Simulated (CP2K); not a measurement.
# C2H4AlCl (SMILES Cl[CH]1[CH2][AlH]1) at PM6

What is the vertical singlet–triplet gap of C2H4AlCl at PM6? 

Program for the calculation: CP2K 2026.2.

2 further runs of the same task are left out: 1 that didn't finish, 1 set aside as unsound or not needed.

## Step 1: The structure to begin with

C2H4AlCl: 8 atoms, total charge 0, spin state singlet. As SMILES, `Cl[CH]1[CH2][AlH]1`. Geometry: a rough force-field guess.

Bond lengths: Cl1–C2 1.727 Å, C2–C3 1.493 Å, C2–Al4 1.989 Å, C3–Al4 1.941 Å, C2–H5 1.126 Å, C3–H6 1.120 Å, C3–H7 1.158 Å, Al4–H8 1.604 Å. Some angles: Cl1–C2–C3 112.1°, Cl1–C2–Al4 114.2°, C3–C2–Al4 66.0°, C2–C3–Al4 69.4°, C2–Al4–C3 44.6°, Cl1–C2–H5 119.8°, C3–C2–H5 115.2°, Al4–C2–H5 117.7°, C2–C3–H6 117.1°, C2–C3–H7 115.5°.

## Step 2: The energy at PM6

molecule.inp reads:

```
&GLOBAL
  PROJECT_NAME molecule
  RUN_TYPE ENERGY
  PRINT_LEVEL MEDIUM
&END GLOBAL
&FORCE_EVAL
  METHOD QUICKSTEP
  &DFT
    CHARGE 0
    MULTIPLICITY 1
    &QS
      METHOD PM6
      EPS_DEFAULT 1.0E-10
      &SE
        &COULOMB
          CUTOFF [angstrom] 50
          RC_RANGE [angstrom] 0
        &END COULOMB
        &EXCHANGE
          CUTOFF [angstrom] 50
          RC_RANGE [angstrom] 0
        &END EXCHANGE
      &END SE
    &END QS
    &POISSON
      PERIODIC NONE
      POISSON_SOLVER ANALYTIC
    &END POISSON
    &SCF
      SCF_GUESS ATOMIC
      EPS_SCF 1.0E-07
      MAX_SCF 150
      ADDED_MOS 4
      &DIAGONALIZATION
        ALGORITHM STANDARD
      &END DIAGONALIZATION
      &MIXING
        METHOD DIRECT_P_MIXING
        ALPHA 0.4
      &END MIXING
    &END SCF
    &PRINT
      &MOMENTS
        PERIODIC F
        REFERENCE COM
        MAX_MOMENT 1
      &END MOMENTS
      &MO ON
        ENERGIES T
        OCCUPATION_NUMBERS T
        NDIGITS 6
        &EACH
          QS_SCF 0
        &END EACH
        ADD_LAST NUMERIC
      &END MO
      &HIRSHFELD OFF
      &END HIRSHFELD
    &END PRINT
  &END DFT
  &SUBSYS
    &CELL
      ABC [angstrom] 15.6 15.8 15.1
      PERIODIC NONE
    &END CELL
    &COORD
      UNIT bohr
      Cl    -3.5156465     2.0301328     0.1071475
      C     -0.7562684     0.8641718    -1.1863701
      C      1.3320679     0.7311350     0.7058127
      Al     0.0993996    -2.6297429    -0.0969430
      H     -0.1695084     1.4609473    -3.1420476
      H      0.9393829     1.5119699     2.6340892
      H      3.3359335     1.1381820    -0.0716206
      H     -1.0911279    -5.2148882     0.9446741
    &END COORD
    &TOPOLOGY
      &CENTER_COORDINATES
      &END CENTER_COORDINATES
    &END TOPOLOGY
  &END SUBSYS
&END FORCE_EVAL
```

Command:

```sh
OMP_NUM_THREADS=1 cp2k.psmp -i molecule.inp > molecule.out 2>&1
```

What it wrote:

```text
CP2K| version string:                                       CP2K version 2026.2
[...]
 GLOBAL| Method name                                                        CP2K
[...]
 GLOBAL| Run type                                                         ENERGY
[...]
                             - Atoms:                                          8
[...]
                             - Spherical basis functions:                     30
[...]
 Number of electrons:                                                         22
[...]
     1 P_Mix/Diag. 0.40E+00    0.0     0.72275448       -17.2954910438 -1.73E+01
[...]
    20 DIIS/Diag.  0.65E-07    0.0     0.00000004       -22.1194892487 -5.68E-14
  *** SCF run converged in    20 steps ***
  Core-core repulsion energy [eV]:                           1140.10222849791739
  Core Hamiltonian energy [eV]:                              -963.43713230240348
  Two-electron integral energy [eV]:                        -1557.13401770784139
  Electronic energy [eV]:                                   -1742.00414115632407
  Total energy [eV]:                                         -601.90191265840679
  Atomic reference energy [eV]:                               604.92493854814791
  Heat of formation [kcal/mol]:                                69.71263865076259
[...]
 SE_DIPOLE| Moment [Debye]         -2.45697802       3.63937942       0.81684766
 SE_DIPOLE| Derivative [a.u.]       0.00000000       0.00000000       0.00000000
 ENERGY| Total FORCE_EVAL ( QS ) energy [hartree]            -22.119489248738994
[...]
```

Wall time 0.95 s (1 thread of Intel Xeon 6975P-C (Granite Rapids), shared host); peak memory 0.18 GiB.

## Step 3: The triplet at the same level

run.inp reads:

```
&GLOBAL
  PROJECT_NAME run
  RUN_TYPE ENERGY
  PRINT_LEVEL MEDIUM
&END

&FORCE_EVAL
  METHOD QS
  &DFT
    MULTIPLICITY 3
    LSD T
    &QS
      METHOD PM6
      EPS_DEFAULT 1.0E-10
      &SE
        &COULOMB
          CUTOFF [angstrom] 50
          RC_RANGE [angstrom] 0
        &END
        &EXCHANGE
          CUTOFF [angstrom] 50
          RC_RANGE [angstrom] 0
        &END
      &END
    &END
    &POISSON
      PERIODIC NONE
      POISSON_SOLVER ANALYTIC
    &END
    &SCF
      SCF_GUESS ATOMIC
      EPS_SCF 1.0E-07
      MAX_SCF 30
      &OT
        MINIMIZER CG
        PRECONDITIONER FULL_ALL
      &END
      &OUTER_SCF
        EPS_SCF 1.0E-07
        MAX_SCF 8
      &END
    &END
    &PRINT
      &MOMENTS
        PERIODIC F
        REFERENCE COM
        MAX_MOMENT 1
      &END
      &MO_CUBES
        NLUMO 3
        NHOMO -1
        WRITE_CUBE F
      &END
      &HIRSHFELD OFF
      &END
    &END
  &END
  &SUBSYS
    &CELL
      ABC 15.6 15.8 15.1
      PERIODIC NONE
    &END
    &COORD
      UNIT bohr
      Cl    -3.5156465     2.0301328     0.1071475
      C     -0.7562684     0.8641718    -1.1863701
      C      1.3320679     0.7311350     0.7058127
      Al     0.0993996    -2.6297429    -0.0969430
      H     -0.1695084     1.4609473    -3.1420476
      H      0.9393829     1.5119699     2.6340892
      H      3.3359335     1.1381820    -0.0716206
      H     -1.0911279    -5.2148882     0.9446741
    &END
    &TOPOLOGY
      &CENTER_COORDINATES
      &END
    &END
  &END
&END
```

Command:

```sh
OMP_NUM_THREADS=1 cp2k.psmp run.inp > run.out
```

What it wrote:

```text
CP2K| version string:                                       CP2K version 2026.2
[...]
 GLOBAL| Method name                                                        CP2K
[...]
 GLOBAL| Run type                                                         ENERGY
[...]
                             - Atoms:                                          8
[...]
                             - Spherical basis functions:                     30
[...]
 Number of electrons:                                                         12
[...]
     1 OT CG       0.15E+00    0.0     0.13188797       -18.0611552505 -1.81E+01
[...]
    15 OT CG       0.94E+00    0.0     0.00000007       -22.0677829136 -6.56E-12
  *** SCF run converged in    15 steps ***
  Core-core repulsion energy [eV]:                           1140.10222849791739
  Core Hamiltonian energy [eV]:                              -955.78050237619073
  Two-electron integral energy [eV]:                        -1569.63327569387161
  Electronic energy [eV]:                                   -1740.59714022312664
  Total energy [eV]:                                         -600.49491172520925
  Atomic reference energy [eV]:                               604.92493854814791
  Heat of formation [kcal/mol]:                               102.15885354099936
[...]
 SE_DIPOLE| Moment [Debye]         -1.11167552      -0.60485155       0.13844529
 SE_DIPOLE| Derivative [a.u.]       0.00000000       0.00000000       0.00000000
 *** WARNING in qs_scf_post_se.F:140 :: Printing of MO cube files not ***
 *** implemented for Semi-Empirical method.                           ***
 ENERGY| Total FORCE_EVAL ( QS ) energy [hartree]            -22.067782913603136
[...]
```

It took 1.8 s on 1 thread of Intel Xeon 6975P-C (Granite Rapids), shared host; peak memory 0.19 GiB.

## Step 4: What came out

At PM6:

| quantity | value |
| --- | --- |
| singlet: total energy | -22.11949 Eh |
| singlet: dipole moment | 4.47 D |
| singlet: HOMO energy | -7.85 eV |
| singlet: LUMO energy | -0.18 eV |
| singlet: HOMO–LUMO gap | 7.67 eV |
| singlet: heat of formation | 69.7 kcal/mol |
| triplet: total energy | -22.06778 Eh |
| triplet: dipole moment | 1.27 D |
| triplet: heat of formation | 102.2 kcal/mol |
| vertical energy of the triplet above the singlet | 1.407 eV |

What this shows: At this shape the triplet lies 1.41 eV (32 kcal/mol) above the singlet.
